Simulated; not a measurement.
# LiInF4: the cost of one run

Method: DFT PBE, scalar-relativistic, plane waves, PAW.

2 further runs of the same task are left out: 1 that didn't finish, 1 set aside as unsound or not needed.

**1. The structure to begin with**

It takes space group P4/mmm (No. 123, tetragonal). Conventional cell: a = 3.622 Å, b = 3.622 Å, c = 5.243 Å, α = 90.00°, β = 90.00°, γ = 90.00°. Around Li (site symmetry 4/mmm) lie 8 F at 2.29 Å. In (site symmetry 4/mmm) is surrounded by 8 F at 2.18 Å. F (site symmetry 2mm) is surrounded by 2 In at 2.18 Å and 2 Li at 2.29 Å.

As a file:

```cif
data_structure
_symmetry_space_group_name_H-M 'P 1'
_symmetry_Int_Tables_number 1
_cell_length_a 3.6219
_cell_length_b 3.6219
_cell_length_c 5.2434
_cell_angle_alpha 90.000
_cell_angle_beta 90.000
_cell_angle_gamma 90.000
_cell_volume 68.78
loop_
_atom_site_label
_atom_site_type_symbol
_atom_site_fract_x
_atom_site_fract_y
_atom_site_fract_z
_atom_site_occupancy
Li1 Li 0.00000 0.00000 0.00000 1
In1 In 0.50000 0.50000 0.50000 1
F1 F 0.50000 0.00000 0.73128 1
F2 F 0.00000 0.50000 0.26872 1
F3 F 0.50000 0.00000 0.26872 1
F4 F 0.00000 0.50000 0.73128 1
```

A structure generator made this guess: species swapped into a database cell of NaErF4 (P4/mmm, No. 123), with Li on the Na sites and In on the Er sites. Its size is a rough estimate.

**2. Probe: one point on a coarse mesh**

File input.yaml:

```yaml
crystal:
  lattice:
    - [3.62191581, 0.0, 0.0]
    - [0.0, 3.62191581, 0.0]
    - [0.0, 0.0, 5.24338521]
  atoms:
    - { symbol: Li, position: [0.0, 0.0, 0.0] }
    - { symbol: In, position: [0.5, 0.5, 0.5] }
    - { symbol: F, position: [0.5, 0.0, 0.7312811] }
    - { symbol: F, position: [0.0, 0.5, 0.2687189] }
    - { symbol: F, position: [0.5, 0.0, 0.2687189] }
    - { symbol: F, position: [0.0, 0.5, 0.7312811] }
basis:
  ecutwfc: 420
kpoints:
  mp_grid: { grid: [6, 6, 4] }
hamiltonian:
  xc: pbe
scf:
  occupations: { method: gaussian, width: 0.1 }
  lower_state_search: "off"
output:
  forces: true
  stress: true
  eigenvalues: true
```

Started as:

```bash
$ dft run input.yaml --threads 1 --pin off --max-ram 2048MiB --backend cpu --events-out ev --progress --plain --runs-dir out
```

**Question.** How long does this run take on 1 thread of Arm Neoverse V2, shared host, and how much memory does it need?

About 3.2 s, with a peak of 0.33 GiB.
